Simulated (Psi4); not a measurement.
**B2PLYP/def2-TZVP (core potential, density fitting for correlation, ints tolerance 1e-12, sweep point 6) run of AgCl (silver chloride)**

What is the vertical singlet–triplet gap of AgCl (silver chloride) at B2PLYP/def2-TZVP (core potential, density fitting for correlation, ints tolerance 1e-12, sweep point 6)? 

The results are computed with Psi4 1.11.

## (1) The molecule

AgCl has 2 atoms, charge 0, and is taken as a singlet. As SMILES, `[Cl][Ag]`. The shape is that of a PBE0-D4/def2-TZVP optimisation.

Bond lengths: Cl1–Ag2 2.286 Å.

## (2) The energy at B2PLYP/def2-TZVP (core potential, density fitting for correlation, ints tolerance 1e-12, sweep point 6)

agcl.inp

```
memory 1600 MB

molecule system {
  0 1
  Cl     1.86629352    -0.71337161     0.92785553
  Ag    -1.81054660     0.59979907    -0.92029662
  units bohr
  symmetry c1
}

set {
  basis                def2-TZVP
  reference            rks
  puream               true
  scf_type             direct
  dft_radial_points    99
  dft_spherical_points 590
  num_frozen_docc      5
  ints_tolerance       1e-12
  maxiter              60
}

E = energy("b2plyp")
```

Command:

```sh
psi4 -i agcl.inp -o agcl.out -n 1
```

agcl.out:

```text
Psi4 1.11 release

   => Loading Basis Set <=

    Name: DEF2-TZVP
    Role: ORBITAL
    Keyword: BASIS

    !!!  WARNING: ECP capability is in beta. Please check occupations closely.  !!!

         ---------------------------------------------------------
                                   SCF
                              RKS Reference
                        1 Threads,   1525 MiB Core
         ---------------------------------------------------------

  ==> Geometry <==

    Molecular point group: c1
    Full point group: C_inf_v

    Geometry (in Bohr), charge = 0, multiplicity = 1:

[... 156 lines left out ...]
   @DF-RKS iter SAD:  -606.32119000508249   -6.06321e+02   0.00000e+00
[... 4 lines left out ...]
   @DF-RKS iter   5:  -606.75068763500337   -1.68965e-04   6.34895e-05 DIIS
[... 5 lines left out ...]
  DF guess converged.
[... 46 lines left out ...]
  @RKS Final Energy:  -606.75073545271357
[... 7 lines left out ...]
    Empirical Dispersion Energy =           0.0000000000000000
[... 18 lines left out ...]
 Dipole Z            :        -37.5454237           35.1047149           -2.4407087
[... 43 lines left out ...]
	 Correlation Energy        =      -0.7714390016857703 [Eh]
[... 9 lines left out ...]
	 SCS Total Energy          =    -607.4615149045507678 [Eh]
[... 2 lines left out ...]
    B2PLYP Energy Summary
    ---------------------
    DFT Reference Energy                  =  -606.7507354527135703
    Scaled MP2 Correlation                =    -0.2082885304551580
    @Final double-hybrid DFT total energy =  -606.9590239831687768

	total time  =          0 seconds =       0.00 minutes

    Psi4 run time: 0:00:04.71
```

It took 6 s on 1 thread of AMD EPYC 7R43 (Zen 3), shared host; peak memory 0.4 GiB.

## (3) The triplet

calc.inp

```
memory 1600 mb

molecule {
  0 3
  Cl     1.86629352    -0.71337161     0.92785553
  Ag    -1.81054660     0.59979907    -0.92029662
  units au
  symmetry c1
}

set {
  reference uks
  puream true
  scf_type direct
  dft_radial_points 99
  dft_spherical_points 590
  num_frozen_docc 5
  ints_tolerance 1e-12
  maxiter 150
}

energy("b2plyp/def2-TZVP")
```

Command:

```sh
psi4 calc.inp calc.out -n 1
```

calc.out:

```text
Psi4 1.11 release

   => Loading Basis Set <=

    Name: DEF2-TZVP
    Role: ORBITAL
    Keyword: BASIS

    !!!  WARNING: ECP capability is in beta. Please check occupations closely.  !!!

         ---------------------------------------------------------
                                   SCF
                              UKS Reference
                        1 Threads,   1525 MiB Core
         ---------------------------------------------------------

  ==> Geometry <==

    Molecular point group: c1
    Full point group: C_inf_v

    Geometry (in Bohr), charge = 0, multiplicity = 3:

[... 156 lines left out ...]
   @DF-UKS iter SAD:  -606.32119000508249   -6.06321e+02   0.00000e+00
[... 5 lines left out ...]
   @DF-UKS iter   6:  -606.63707679772028   -1.88585e-05   2.54331e-05 DIIS
[... 6 lines left out ...]
  DF guess converged.
[... 24 lines left out ...]
   @S^2 Observed:                2.008492774E+00
[... 54 lines left out ...]
    One-Electron Energy =               -1044.5119014329086440
[... 28 lines left out ...]
 Dipole X            :         -0.0002410            0.0000000           -0.0002410
[... 35 lines left out ...]
	 Opposite-Spin Energy      =      -0.5204974492880144 [Eh]
[... 10 lines left out ...]
	 SCS Total Energy          =    -607.3451879015287886 [Eh]
[... 2 lines left out ...]
    B2PLYP Energy Summary
    ---------------------
    DFT Reference Energy                  =  -606.6371052986615950
    Scaled MP2 Correlation                =    -0.2081576989222410
    @Final double-hybrid DFT total energy =  -606.8452629975838590

	total time  =          0 seconds =       0.00 minutes

    Psi4 run time: 0:00:07.36
```

It took 8.7 s on 1 thread of AMD EPYC 7R43 (Zen 3), shared host; peak memory 0.41 GiB.

## (4) Summary of results

Level: B2PLYP/def2-TZVP (core potential, density fitting for correlation, ints tolerance 1e-12, sweep point 6), 5 core orbitals frozen.

| quantity | value |
| --- | --- |
| singlet: total energy | -606.95902 Eh |
| singlet: HOMO energy (SCF part's orbitals) | -8.55 eV |
| singlet: LUMO energy (SCF part's orbitals) | -2.23 eV |
| singlet: HOMO–LUMO gap (SCF part's orbitals) | 6.32 eV |
| triplet: total energy | -606.84526 Eh |
| triplet: HOMO energy (SCF part's orbitals) (highest over α and β) | -6.04 eV |
| triplet: LUMO energy (SCF part's orbitals) (lowest over α and β) | -5.06 eV |
| triplet: ⟨S²⟩ | 2.008 |
| vertical energy of the triplet above the singlet | 3.096 eV |

What this shows: At this shape the triplet lies 3.10 eV (71 kcal/mol) above the singlet.
